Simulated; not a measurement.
# TmAlO3: the cost of one run

Method: DFT PBE, scalar-relativistic, plane waves, PAW; 4f electrons in the core of a trivalent norm-conserving potential.

### 1 The system as given

Symmetry: P6/mmm, No. 191, hexagonal system. The conventional cell has a = 4.224 Å, b = 4.224 Å, c = 4.617 Å, α = 90.00°, β = 90.00°, γ = 120.00°. Tm (site symmetry 6/mmm) has 6 O at 2.11 Å and 2 Al at 2.31 Å as nearest neighbours. Around Al (site symmetry 6/mmm) lie 2 Tm at 2.31 Å. O (site symmetry mmm) has 4 O at 2.11 Å and 2 Tm at 2.11 Å as nearest neighbours.

Structure file:

```xyz
5
Lattice="4.2239 0.0000 0.0000 -2.1120 3.6580 0.0000 0.0000 0.0000 4.6174" Properties=species:S:1:pos:R:3 pbc="T T T"
Tm    0.0000    0.0000    0.0000
Al    0.0000    0.0000    2.3087
O     2.1120    0.0000    0.0000
O    -1.0560    1.8290    0.0000
O     1.0560    1.8290    0.0000
```

A structure generator made this guess: random cell by space group and Wyckoff sites (P6/mmm, No. 191). The dimensions are guesses.

### 2 A first look at the guess

Contents of input.yaml:

```yaml
crystal:
  lattice:
    - [4.22391167, 0.0, 0.0]
    - [-2.11195583, 3.65801481, 0.0]
    - [0.0, 0.0, 4.61737725]
  atoms:
    - { symbol: Tm, position: [0.0, 0.0, 0.0] }
    - { symbol: Al, position: [0.0, 0.0, 0.5] }
    - { symbol: O, position: [0.5, 0.0, 0.0] }
    - { symbol: O, position: [0.0, 0.5, 0.0] }
    - { symbol: O, position: [0.5, 0.5, 0.0] }
basis:
  ecutwfc: 690
kpoints:
  mp_grid: { grid: [6, 6, 4] }
hamiltonian:
  xc: pbe
  pseudopotentials:
    kind: paw
    paw: { Tm: "pseudopotentials/pbe/nc/lanthanide_3plus/Tm.nc.paw" }
scf:
  occupations: { method: gaussian, width: 0.1 }
  lower_state_search: "off"
output:
  forces: true
  stress: true
  eigenvalues: true
```

Launch:

```bash
> dft run input.yaml --threads 1 --pin off --max-ram 2560MiB --backend cpu --events-out ev --progress --plain --runs-dir out
```

What time and memory should one allow on 1 thread of AMD EPYC 7R43 (Zen 3), shared host?

About 4.3 s, with a peak of 0.41 GiB.
